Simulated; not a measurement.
# Si3Ge2Pt: a trial structure relaxed, part 2 of 3

Where does this trial cell of Si3Ge2Pt go when cell and atoms are let free?

DFT PBE, scalar-relativistic, plane waves, PAW. The steps go on from the part before.

## (3) Coarse relaxation

input.yaml reads:

```yaml
crystal:
  lattice:
    - [3.55789695, 0.0, 0.0]
    - [-1.77894847, 3.08122914, 0.0]
    - [0.0, 0.0, 8.95282314]
  atoms:
    - { symbol: Si, position: [0.0, 0.0, 0.80119454] }
    - { symbol: Si, position: [0.0, 0.0, 0.19880546] }
    - { symbol: Si, position: [0.0, 0.0, 0.0] }
    - { symbol: Ge, position: [0.33333333, 0.66666667, 0.5] }
    - { symbol: Ge, position: [0.66666667, 0.33333333, 0.5] }
    - { symbol: Pt, position: [0.0, 0.0, 0.5] }
basis:
  ecutwfc: 420
kpoints:
  mp_grid: { grid: [6, 6, 2] }
hamiltonian:
  xc: pbe
scf:
  occupations: { method: gaussian, width: 0.1 }
  lower_state_search: "off"
output:
  forces: true
  stress: true
  eigenvalues: true
relax:
  adjacent_minimum: "off"
  f_tol: 0.04
  max_steps: 70
  cell: { stress_tol: 0.4 }
```

Command:

```sh
$ dft run input.yaml --threads 1 --pin off --max-ram 2560MiB --backend cpu --events-out ev --progress --plain --runs-dir out
```

Output:

```text
Warning: RAYON_NUM_THREADS=1 ignored (pool sized by the plan → 1); use --threads N
Engine: dft, x86_64-unknown-linux-gnu
Pseudopotentials: kind: paw
Pseudopotential: Si, paw, valence charge 4, recommended cutoff 420 eV (normal), Si.paw
Pseudopotential: Ge, paw, valence charge 14, recommended cutoff 420 eV (normal), Ge.paw
Pseudopotential: Pt, paw, valence charge 18, recommended cutoff 420 eV (normal), Pt.paw
Functional definition: PBE
  parameter kappa = 0.804
  parameter beta = 0.06672455060314922
  exchange = pbe_x(kappa = kappa, mu = beta*pi^2/3)
  correlation = pbe_c(beta = beta)
Crystal: 6 atoms, lattice volume = 98.147 Å³
Basis set: ecut = 420 eV, 1871 PW (Γ), exchange–correlation on 48×48×120 points (8 copies of the dense FFT grid, shifted against one another)
Bands: 35, of which v1, the nominal top of the filled ones, is band 29 counted from 1 (28 counted from 0)
Symmetry: 24 space group operations
Space group: P6/mmm (ITA 191), of the structure as read, at distance tolerance 4.6e-5 Å
k-points: 14 of 72
Non-local potential: Si, projectors of the file, l = 0: 2, l = 1: 2, l = 2: 2
Non-local potential: Ge, projectors of the file, l = 0: 2, l = 1: 2, l = 2: 3, l = 3: 1
Non-local potential: Pt, projectors of the file, l = 0: 3, l = 1: 2, l = 2: 2, l = 3: 1
PAW form: soft (Blöchl's): semilocal exchange-correlation on the pseudo side does not see the compensation charge
PAW one-centre angular grid: Si, 110 points (default); XC on 64 Gauss nodes
PAW one-centre angular grid: Ge, 590 points (default); XC on 64 Gauss nodes
PAW one-centre angular grid: Pt, 590 points (default); XC on 64 Gauss nodes
Initial density: superposition of atomic densities (neutral atoms: chi_scale 0, normalization atom), corrected by the library's trained network
Initial wavefunctions: pseudopotential atomic-orbital guess
Functional: x = pbe(κ = 0.804, μ = 0.2195149727645171), c = pbe(β = 0.06672455060314922)
SCF iter   1: F=—  HF=-22992.342093 eV  |F-HF|=—  |Δ(HF+E_count)|=         —  Δρ=9.20e-3  dr2=2.50e-1  ethr=1.77e-3  ⟨swp⟩=7.4  Hψ=2184  notcnv=0
preconditioner: auto → Kerker (q_TF=auto, 2.499 Å⁻¹)  [metal: Δε(μ)=0.022 eV  Ē_g=9.489 eV  σ=0.100 eV  W_gap=0.13  n_scr=36 (ndim 8)  ℏωp=20.5 eV  f_vac=0.000  D(μ)=4.95/eV (n_scr^D=50)]
SCF iter   2: F=—  HF=-22992.316687 eV  |F-HF|=—  |Δ(HF+E_count)|=   2.54e-2  Δρ=4.47e-3  dr2=9.29e-2  ethr=4.31e-4  ⟨swp⟩=1.1  Hψ=606  notcnv=0  defer=4
SCF iter   3: F=—  HF=-22992.306774 eV  |F-HF|=—  |Δ(HF+E_count)|=   9.91e-3  Δρ=1.99e-3  dr2=1.99e-2  ethr=1.60e-4  ⟨swp⟩=1.6  Hψ=484  notcnv=0  defer=4
SCF iter   4: F=—  HF=-22992.304393 eV  |F-HF|=—  |Δ(HF+E_count)|=   2.38e-3  Δρ=7.66e-4  dr2=1.09e-3  ethr=3.43e-5  ⟨swp⟩=2.1  Hψ=535  notcnv=0  defer=4
SCF iter   5: F=—  HF=-22992.304099 eV  |F-HF|=—  |Δ(HF+E_count)|=   2.94e-4  Δρ=4.27e-4  dr2=5.08e-4  ethr=1.87e-6  ⟨swp⟩=2.0  Hψ=787  notcnv=0  defer=4
SCF iter   6: F=—  HF=-22992.304032 eV  |F-HF|=—  |Δ(HF+E_count)|=   6.72e-5  Δρ=1.59e-4  dr2=4.35e-5  ethr=8.76e-7  ⟨swp⟩=2.0  Hψ=627  notcnv=0  defer=4
SCF iter   7: F=—  HF=-22992.304043 eV  |F-HF|=—  |Δ(HF+E_count)|=   1.11e-5  Δρ=4.07e-5  dr2=2.59e-6  ethr=7.50e-8  ⟨swp⟩=2.0  Hψ=631  notcnv=0  defer=7
SCF iter   8: F=—  HF=-22992.304043 eV  |F-HF|=—  |Δ(HF+E_count)|=   2.41e-7  Δρ=1.05e-5  dr2=1.23e-7  ethr=4.46e-9  ⟨swp⟩=2.0  Hψ=649  notcnv=0  defer=8
SCF iter   9: F=-22992.304043 eV  HF=-22992.304043 eV  |F-HF|=5.17e-10  |Δ(HF+E_count)|=   4.33e-8  Δρ=2.32e-6  dr2=7.28e-9  ethr=1.72e-10  ⟨swp⟩=9.3  Hψ=2037  notcnv=0
SCF 1 converged in 9 iterations: F = -22992.304043 eV  dr2 = 7.28e-9
relax step   1: F+E_penalty+E_count = -22992.30404332 eV  Δ(F+E_penalty+E_count) = +0.000e0 eV  max|allowed force component| = 1.273e1 eV/Å  Δτ_max = 0.0000 Å  P = +133.135 GPa  Ω = 98.147 Å³  (9 SCF iters, dr2 threshold 1.00e-7 eV, accepted)
Crystal: 6 atoms, lattice volume = 110.508 Å³
Basis set: ecut = 420 eV, 2215 PW (Γ), exchange–correlation on 48×48×120 points (8 copies of the dense FFT grid, shifted against one another)
Initial density: handed on by an earlier stage of this run
Initial wavefunctions: those handed on with the density
SCF iter   1: F=—  HF=-23002.750819 eV  |F-HF|=—  |Δ(HF+E_count)|=         —  Δρ=2.26e-2  dr2=3.46e0  ethr=3.10e-3  ⟨swp⟩=7.9  Hψ=2170  notcnv=0
preconditioner: auto → Kerker (q_TF=auto, 2.450 Å⁻¹)  [metal: Δε(μ)=0.106 eV  Ē_g=8.765 eV  σ=0.100 eV  W_gap=0.49  n_scr=36 (ndim 8)  ℏωp=19.3 eV  f_vac=0.000  D(μ)=2.25/eV (n_scr^D=4)]
SCF iter   2: F=—  HF=-23002.459787 eV  |F-HF|=—  |Δ(HF+E_count)|=   2.91e-1  Δρ=1.12e-2  dr2=7.90e-1  ethr=3.10e-3  ⟨swp⟩=1.9  Hψ=629  notcnv=0  defer=3
SCF iter   3: F=—  HF=-23002.388431 eV  |F-HF|=—  |Δ(HF+E_count)|=   7.14e-2  Δρ=2.91e-3  dr2=2.20e-2  ethr=1.36e-3  ⟨swp⟩=2.6  Hψ=619  notcnv=0  defer=12
SCF iter   4: F=—  HF=-23002.387000 eV  |F-HF|=—  |Δ(HF+E_count)|=   1.43e-3  Δρ=1.20e-3  dr2=1.60e-3  ethr=3.80e-5  ⟨swp⟩=2.1  Hψ=842  notcnv=0  defer=12
SCF iter   5: F=—  HF=-23002.386253 eV  |F-HF|=—  |Δ(HF+E_count)|=   7.47e-4  Δρ=5.43e-4  dr2=6.31e-4  ethr=2.75e-6  ⟨swp⟩=2.0  Hψ=765  notcnv=0  defer=12
SCF iter   6: F=—  HF=-23002.386167 eV  |F-HF|=—  |Δ(HF+E_count)|=   8.55e-5  Δρ=1.91e-4  dr2=1.25e-4  ethr=1.09e-6  ⟨swp⟩=2.0  Hψ=682  notcnv=0  defer=12
SCF iter   7: F=—  HF=-23002.386223 eV  |F-HF|=—  |Δ(HF+E_count)|=   5.56e-5  Δρ=1.45e-4  dr2=9.44e-5  ethr=2.15e-7  ⟨swp⟩=2.0  Hψ=626  notcnv=0  defer=12
SCF iter   8: F=—  HF=-23002.386217 eV  |F-HF|=—  |Δ(HF+E_count)|=   6.27e-6  Δρ=5.13e-5  dr2=1.33e-5  ethr=1.63e-7  ⟨swp⟩=1.0  Hψ=474  notcnv=0  defer=12
SCF iter   9: F=—  HF=-23002.386216 eV  |F-HF|=—  |Δ(HF+E_count)|=   9.33e-7  Δρ=1.11e-5  dr2=6.05e-7  ethr=2.29e-8  ⟨swp⟩=1.5  Hψ=479  notcnv=0  defer=12
SCF iter  10: F=-23002.386216 eV  HF=-23002.386216 eV  |F-HF|=1.18e-8  |Δ(HF+E_count)|=   2.56e-8  Δρ=1.47e-6  dr2=1.56e-8  ethr=1.03e-9  ⟨swp⟩=9.8  Hψ=1825  notcnv=0
SCF 2 converged in 10 iterations: F = -23002.386216 eV  dr2 = 1.56e-8
relax step   2: F+E_penalty+E_count = -23002.38621582 eV  Δ(F+E_penalty+E_count) = -1.008e1 eV  max|allowed force component| = 6.375e0 eV/Å  Δτ_max = 0.0898 Å  P = +75.979 GPa  Ω = 110.508 Å³  energy of the carried Pulay correction = -6.501e-3 eV  (10 SCF iters, dr2 threshold 6.00e-7 eV, accepted)
Crystal: 6 atoms, lattice volume = 123.552 Å³
Basis set: ecut = 420 eV, 2455 PW (Γ), exchange–correlation on 48×48×120 points (8 copies of the dense FFT grid, shifted against one another)
SCF iter   1: F=—  HF=-23008.261077 eV  |F-HF|=—  |Δ(HF+E_count)|=         —  Δρ=1.78e-2  dr2=3.07e0  ethr=3.10e-3  ⟨swp⟩=8.6  Hψ=2206  notcnv=0
preconditioner: auto → Kerker (q_TF=auto, 2.405 Å⁻¹)  [metal: Δε(μ)=0.052 eV  Ē_g=8.064 eV  σ=0.100 eV  W_gap=0.28  n_scr=36 (ndim 8)  ℏωp=18.3 eV  f_vac=0.000  D(μ)=3.41/eV (n_scr^D=24)]
SCF iter   2: F=—  HF=-23008.057512 eV  |F-HF|=—  |Δ(HF+E_count)|=   2.04e-1  Δρ=7.68e-3  dr2=2.23e-1  ethr=3.10e-3  ⟨swp⟩=1.6  Hψ=620  notcnv=0  defer=2
SCF iter   3: F=—  HF=-23008.030985 eV  |F-HF|=—  |Δ(HF+E_count)|=   2.65e-2  Δρ=3.23e-3  dr2=2.05e-2  ethr=3.84e-4  ⟨swp⟩=2.0  Hψ=570  notcnv=0  defer=13
SCF iter   4: F=—  HF=-23008.027022 eV  |F-HF|=—  |Δ(HF+E_count)|=   3.96e-3  Δρ=8.49e-4  dr2=2.05e-3  ethr=3.53e-5  ⟨swp⟩=2.1  Hψ=674  notcnv=0  defer=13
SCF iter   5: F=—  HF=-23008.026834 eV  |F-HF|=—  |Δ(HF+E_count)|=   1.88e-4  Δρ=4.70e-4  dr2=2.86e-4  ethr=3.53e-6  ⟨swp⟩=2.0  Hψ=826  notcnv=0  defer=13
SCF iter   6: F=—  HF=-23008.026796 eV  |F-HF|=—  |Δ(HF+E_count)|=   3.87e-5  Δρ=1.59e-4  dr2=7.64e-5  ethr=4.94e-7  ⟨swp⟩=2.0  Hψ=799  notcnv=0  defer=13
SCF iter   7: F=—  HF=-23008.026796 eV  |F-HF|=—  |Δ(HF+E_count)|=   4.39e-7  Δρ=7.06e-5  dr2=3.01e-5  ethr=1.32e-7  ⟨swp⟩=2.0  Hψ=800  notcnv=0  defer=13
SCF iter   8: F=—  HF=-23008.026794 eV  |F-HF|=—  |Δ(HF+E_count)|=   1.77e-6  Δρ=1.66e-5  dr2=1.30e-6  ethr=5.19e-8  ⟨swp⟩=1.0  Hψ=477  notcnv=0  defer=13
SCF iter   9: F=-23008.026794 eV  HF=-23008.026794 eV  |F-HF|=3.54e-9  |Δ(HF+E_count)|=   4.08e-8  Δρ=5.49e-6  dr2=5.49e-8  ethr=1.03e-9  ⟨swp⟩=9.4  Hψ=1928  notcnv=0
SCF 3 converged in 9 iterations: F = -23008.026794 eV  dr2 = 5.49e-8
relax step   3: F+E_penalty+E_count = -23008.02679436 eV  Δ(F+E_penalty+E_count) = -5.641e0 eV  max|allowed force component| = 3.229e0 eV/Å  Δτ_max = 0.0659 Å  P = +41.539 GPa  Ω = 123.552 Å³  energy of the carried Pulay correction = -1.258e-2 eV  (9 SCF iters, dr2 threshold 6.00e-7 eV, accepted)
[... from here on, the SCF cycles and remarks between the steps are left out ...]
relax step   4: F+E_penalty+E_count = -23011.24783232 eV  Δ(F+E_penalty+E_count) = -3.221e0 eV  max|allowed force component| = 1.525e0 eV/Å  Δτ_max = 0.0597 Å  P = +21.176 GPa  Ω = 137.358 Å³  energy of the carried Pulay correction = -1.829e-2 eV  (9 SCF iters, dr2 threshold 6.00e-7 eV, accepted)
relax step   5: F+E_penalty+E_count = -23012.93751189 eV  Δ(F+E_penalty+E_count) = -1.690e0 eV  max|allowed force component| = 5.149e-1 eV/Å  Δτ_max = 0.0817 Å  P = +9.058 GPa  Ω = 149.003 Å³  energy of the carried Pulay correction = -2.263e-2 eV  (8 SCF iters, dr2 threshold 6.00e-7 eV, accepted)
relax step   6: F+E_penalty+E_count = -23013.15228413 eV  Δ(F+E_penalty+E_count) = -2.148e-1 eV  max|allowed force component| = 1.799e0 eV/Å  Δτ_max = 0.1500 Å  P = +4.565 GPa  Ω = 153.834 Å³  energy of the carried Pulay correction = -2.432e-2 eV  (8 SCF iters, dr2 threshold 6.00e-7 eV, accepted)
relax step   7: F+E_penalty+E_count = -23013.39103910 eV  Δ(F+E_penalty+E_count) = -2.388e-1 eV  max|allowed force component| = 4.948e-2 eV/Å  Δτ_max = 0.0900 Å  P = -2.591 GPa  Ω = 162.859 Å³  energy of the carried Pulay correction = -2.730e-2 eV  (8 SCF iters, dr2 threshold 6.00e-7 eV, accepted)
relax step   8: F+E_penalty+E_count = -23013.43405407 eV  Δ(F+E_penalty+E_count) = -4.301e-2 eV  max|allowed force component| = 4.602e-2 eV/Å  Δτ_max = 0.0061 Å  P = -0.308 GPa  Ω = 159.512 Å³  energy of the carried Pulay correction = -2.622e-2 eV  (6 SCF iters, dr2 threshold 6.00e-7 eV, accepted)
relax step   9: F+E_penalty+E_count = -23013.43575084 eV  Δ(F+E_penalty+E_count) = -1.697e-3 eV  max|allowed force component| = 1.059e-3 eV/Å  Δτ_max = 0.0044 Å  P = +0.018 GPa  Ω = 159.093 Å³  energy of the carried Pulay correction = -2.608e-2 eV  (5 SCF iters, dr2 threshold 6.00e-7 eV, accepted)
relax step  10: F+E_penalty+E_count = -23014.15205875 eV  Δ(F+E_penalty+E_count) = -7.163e-1 eV  max|allowed force component| = 9.814e-3 eV/Å  Δτ_max = 0.0000 Å  P = +5.826 GPa  Ω = 159.093 Å³  stress off target by 7.83e0 GPa  SCF on the basis re-selected at this cell (its energy is not comparable with the rows above)  (9 SCF iters)
relax step  11: F+E_penalty+E_count = -23014.52896353 eV  Δ(F+E_penalty+E_count) = -3.769e-1 eV  max|allowed force component| = 7.227e-2 eV/Å  Δτ_max = 0.0148 Å  P = +2.201 GPa  Ω = 170.023 Å³  energy of the carried Pulay correction = -2.458e-3 eV  (7 SCF iters, dr2 threshold 6.00e-7 eV, accepted)
relax step  12: F+E_penalty+E_count = -23014.67639536 eV  Δ(F+E_penalty+E_count) = -1.474e-1 eV  max|allowed force component| = 2.176e-1 eV/Å  Δτ_max = 0.0334 Å  P = -0.025 GPa  Ω = 180.313 Å³  energy of the carried Pulay correction = -6.103e-3 eV  (7 SCF iters, dr2 threshold 6.00e-7 eV, accepted)
relax step  13: F+E_penalty+E_count = -23014.68000816 eV  Δ(F+E_penalty+E_count) = -3.613e-3 eV  max|allowed force component| = 9.268e-2 eV/Å  Δτ_max = 0.0084 Å  P = -0.120 GPa  Ω = 180.641 Å³  energy of the carried Pulay correction = -6.220e-3 eV  (6 SCF iters, dr2 threshold 6.00e-7 eV, accepted)
relax step  14: F+E_penalty+E_count = -23014.68163389 eV  Δ(F+E_penalty+E_count) = -1.626e-3 eV  max|allowed force component| = 1.572e-2 eV/Å  Δτ_max = 0.0062 Å  P = +0.000 GPa  Ω = 180.237 Å³  energy of the carried Pulay correction = -6.077e-3 eV  (6 SCF iters, dr2 threshold 5.37e-7 eV, accepted)
Basis set: ecut = 420 eV, 3505 PW (Γ), exchange–correlation on 64×64×128 points (8 copies of the dense FFT grid, shifted against one another)
iter 1 solved again at ethr=5.07e-7 eV; its pass at ethr=3.10e-3 eV (dr2=2.94e-4 eV) is discarded
SCF iter   1: F=—  HF=-23014.637710 eV  |F-HF|=—  |Δ(HF+E_count)|=         —  Δρ=1.53e-3  dr2=1.95e-4  ethr=5.07e-7  ⟨swp⟩=3.0  Hψ=3249  notcnv=0
preconditioner: auto → LDOS  [metal: Δε(μ)=0.053 eV  Ē_g=6.122 eV  σ=0.100 eV  W_gap=0.29  n_scr=36 (ndim 8)  ℏωp=15.1 eV  f_vac=0.120  D(μ)=7.08/eV (n_scr^D=54)  β→1.0]
SCF iter   2: F=—  HF=-23014.687469 eV  |F-HF|=—  |Δ(HF+E_count)|=   4.98e-2  Δρ=9.91e-5  dr2=5.63e-5  ethr=3.36e-7  ⟨swp⟩=3.6  Hψ=983  notcnv=0
SCF iter   3: F=—  HF=-23014.687471 eV  |F-HF|=—  |Δ(HF+E_count)|=   2.53e-6  Δρ=5.38e-5  dr2=8.76e-6  ethr=9.71e-8  ⟨swp⟩=2.0  Hψ=838  notcnv=0
SCF iter   4: F=—  HF=-23014.687494 eV  |F-HF|=—  |Δ(HF+E_count)|=   2.30e-5  Δρ=3.40e-5  dr2=3.78e-6  ethr=1.51e-8  ⟨swp⟩=2.0  Hψ=838  notcnv=0
SCF iter   5: F=—  HF=-23014.687619 eV  |F-HF|=—  |Δ(HF+E_count)|=   1.24e-4  Δρ=1.24e-5  dr2=7.03e-7  ethr=6.51e-9  ⟨swp⟩=2.0  Hψ=839  notcnv=0
SCF iter   6: F=—  HF=-23014.687619 eV  |F-HF|=—  |Δ(HF+E_count)|=   7.96e-7  Δρ=5.55e-6  dr2=1.19e-7  ethr=1.21e-9  ⟨swp⟩=2.4  Hψ=727  notcnv=0
SCF iter   7: F=—  HF=-23014.687619 eV  |F-HF|=—  |Δ(HF+E_count)|=   2.79e-8  Δρ=2.47e-6  dr2=2.29e-8  ethr=2.04e-10  ⟨swp⟩=2.0  Hψ=684  notcnv=0
SCF iter   8: F=-23014.687619 eV  HF=-23014.687619 eV  |F-HF|=4.44e-10  |Δ(HF+E_count)|=   3.36e-9  Δρ=4.69e-7  dr2=1.19e-9  ethr=6.62e-12  ⟨swp⟩=3.2  Hψ=1996  notcnv=0
SCF 15 converged in 8 iterations: F = -23014.687619 eV  dr2 = 1.19e-9
relax step  15: F+E_penalty+E_count = -23014.68761936 eV  Δ(F+E_penalty+E_count) = -5.985e-3 eV  max|allowed force component| = 1.550e-2 eV/Å  Δτ_max = 0.0000 Å  P = +0.020 GPa  Ω = 180.237 Å³  stress off target by 5.44e-2 GPa  SCF on the basis re-selected at this cell (its energy is not comparable with the rows above)  (8 SCF iters)
basis re-selected at this cell: Δ(F+E_penalty+E_count) = -5.985e-3 eV, ΔP = +0.020 GPa vs the last step (what re-selecting the basis moved, of the pressure what is left beyond the Pulay correction that the steps carried, after the strain that the cell walked since its last selection, with what the two solves' SCF thresholds leave and, on support functions, any second-order correction that the steps lacked; it is no measure of the basis error at this ecutwfc). The dense FFT grid was sized anew with the basis: this SCF ran on 32×32×64 points, the steps before it on 30×30×64, so part of this shift can come from that change (see relax.cell in the input reference). This SCF's stress stands 5.44e-2 GPa from its target on what of the cell is left free (relax.cell.stress_tol is 4.00e-1 GPa) and its largest allowed force component is 1.55e-2 eV/Å (relax.f_tol is 4.00e-2 eV/Å): within both
SCF converged after 8 iterations
Free energy (F): -23014.687619 eV
Harris-Foulkes:  -23014.687619 eV  (|F-HF|=4.44e-10)
Internal energy: -23014.652379 eV  (E = F + TS)
E sigma→0 (E₀):  -23014.669999 eV
Entropy (-TS):   -0.035240 eV (-5.873 meV/atom)
Fermi energy:    4.695570 eV
--- Per-component energies (eV) ---
  E_band       = -886.341482
  E_kinetic    = 967.785501
  E_local      = -14460.179427  (includes V_loc(G=0)·N_el)
  E_nonlocal   = 1107.102114
  E_hartree    = 6483.214131
  E_xc         = -572.047985
  E_vxc        = -562.814906  (∫ρ·V_xc dr)
  E_paw        = -15021.812709  (= ΣΔE_a)
  E_vpaw       = -904.662346  (= ΣTr[D̂ρ^β])
  E_aug_tail   = 0.000852  (compensation charges beyond the density's cutoff)
  E_ewald      = -1518.714855
  E_smearing   = -0.035240  (= −TS)
  E_closure    = -0.000000  (closes the sum)
  Σ components = -23014.687619   (vs F -23014.687619, Δ=0.00e0)
--- Forces (eV/Å), atoms counted from 1 ---
  atom   1  Si    -0.00000000     0.00000000     0.01550272
  atom   2  Si     0.00000000    -0.00000000    -0.01550272
  atom   3  Si     0.00000000    -0.00000000     0.00000000
  atom   4  Ge     0.00000000    -0.00000000     0.00000000
  atom   5  Ge    -0.00000000     0.00000000    -0.00000000
  atom   6  Pt     0.00000000     0.00000000     0.00000000
  max |Σ_I F_I| component: 1.73e-18 eV/Å
--- Stress (GPa, compression-positive) ---
        0.054360       0.000000       0.000000
        0.000000       0.054360      -0.000000
        0.000000      -0.000000      -0.049744
  P = ⅓ Tr σ = 0.0197 GPa (0.197 kbar)
--- Band table (eV; the first three rows and the last of 14) ---
  k-point 0: bands = ["-94.4012", "-48.7205", "-48.6096", "-48.6096", "-20.5354", "-20.4823", "-20.4823", "-20.4498", "-20.4380", "-20.4380", "-20.4341", "-20.4341", "-20.3797", "-20.3797", "-7.0517", "-4.2848", "-2.9840", "-1.7771", "-0.8134", "-0.8134", "-0.0930", "0.6557", "0.6557", "1.2895", "3.4150", "3.7884", "3.7884", "5.0864", "5.3755", "5.3755", "5.6886", "5.6886", "5.8726", "6.2405", "6.2405"]
  k-point 1: bands = ["-94.4012", "-48.7205", "-48.6096", "-48.6096", "-20.5354", "-20.4823", "-20.4823", "-20.4498", "-20.4380", "-20.4380", "-20.4341", "-20.4341", "-20.3797", "-20.3797", "-7.0442", "-4.2782", "-3.2859", "-0.8134", "-0.8134", "-0.6522", "-0.0930", "-0.0906", "0.6517", "0.6517", "3.9963", "3.9963", "4.0667", "4.7693", "4.7714", "4.7714", "5.6892", "5.6892", "6.9221", "6.9221", "7.1173"]
  k-point 2: bands = ["-94.4012", "-48.7205", "-48.6097", "-48.6096", "-20.5321", "-20.4835", "-20.4803", "-20.4677", "-20.4457", "-20.4400", "-20.4368", "-20.4265", "-20.3729", "-20.3679", "-6.7950", "-4.2495", "-2.9000", "-2.0565", "-1.7721", "-0.6390", "0.3897", "0.6365", "1.2955", "1.6057", "2.1111", "3.0824", "3.6950", "4.4470", "4.7703", "4.8194", "5.9938", "6.1194", "6.1272", "6.8917", "6.9444"]
  k-point 13: bands = ["-94.4012", "-48.7205", "-48.6098", "-48.6098", "-20.5097", "-20.5097", "-20.4900", "-20.4885", "-20.4605", "-20.4605", "-20.4317", "-20.3898", "-20.3898", "-20.3246", "-4.5297", "-4.5297", "-3.9930", "-3.7224", "-1.3400", "0.0097", "0.1639", "0.1639", "0.1790", "0.8897", "0.8897", "3.5280", "3.5280", "4.7238", "4.7238", "5.1772", "5.1772", "6.2000", "7.0928", "7.0928", "7.4553"]
--- Relaxed structure (13 steps of the walk, 13 accepted, 2 SCFs on fresh bases) ---
  F+E_penalty+E_count = -23014.68761936 eV   max|allowed force component| = 1.550e-2 eV/Å   (the final SCF, on the basis selected at the relaxed cell)
  cell:  # Å, volume = 180.2368 Å³
    - [4.7458081328966095, -3.850580395936768e-9, 1.9550417895906958e-26]
    - [-2.3729040631136042, 4.109990406500549, -2.0867512970399368e-17]
    - [-1.5263572806001042e-33, -6.063267103362579e-17, 9.240436458732917]
  atoms:
    - { symbol: Si, position: [1.141596780142556e-18, 2.2831935634937406e-18, 0.7587279153644436] }
    - { symbol: Si, position: [-1.1415967801425541e-18, -2.283193563493739e-18, 0.24127208463555652] }
    - { symbol: Si, position: [-1.3792242219569592e-33, 1.345599094985957e-34, 2.5835031011633977e-19] }
    - { symbol: Ge, position: [0.3333333333333333, 0.6666666666666666, 0.5] }
    - { symbol: Ge, position: [0.6666666666666667, 0.3333333333333333, 0.5] }
    - { symbol: Pt, position: [-7.703719777548943e-34, 0.0, 0.5] }
```

Wall time 32 s (1 thread of Intel Xeon 6975P-C (Granite Rapids), shared host); peak memory 0.52 GiB.

The steps of the relaxation:

```csv
step,energy from step 1 (eV/cell),largest force component (eV/Å),pressure (GPa),volume (Å³)
1,0.0000,12.7277,133.14,98.15
2,-10.0822,6.3747,75.98,110.51
3,-15.7228,3.2287,41.54,123.55
4,-18.9438,1.5247,21.18,137.36
5,-20.6335,0.5149,9.06,149.00
6,-20.8482,1.7986,4.56,153.83
7,-21.0870,0.0495,-2.59,162.86
8,-21.1300,0.0460,-0.31,159.51
9,-21.1317,0.0011,0.02,159.09
10,-21.8480,0.0098,5.83,159.09
11,-22.2249,0.0723,2.20,170.02
12,-22.3724,0.2176,-0.03,180.31
13,-22.3760,0.0927,-0.12,180.64
14,-22.3776,0.0157,0.00,180.24
15,-22.3836,0.0155,0.02,180.24
```

Step 1 is the start. Steps 10, 15 each repeat the geometry before them on a plane-wave basis chosen anew, so the energy can jump there without any move.

|  | before | after | change |
| --- | --- | --- | --- |
| a (Å) | 3.558 | 4.746 | +33.4 % |
| b (Å) | 3.558 | 4.746 | +33.4 % |
| c (Å) | 8.953 | 9.240 | +3.2 % |
| volume (Å³/atom) | 16.36 | 30.04 | +83.6 % |
| shortest distance (Å) | 1.780 | 2.229 | +25.3 % |
| space group (0.01 Å) | P6/mmm | P6/mmm | same |

Forces and stress were held to the start's 24 operations: a distortion of lower symmetry was not tested.

[end of part 2 of 3]
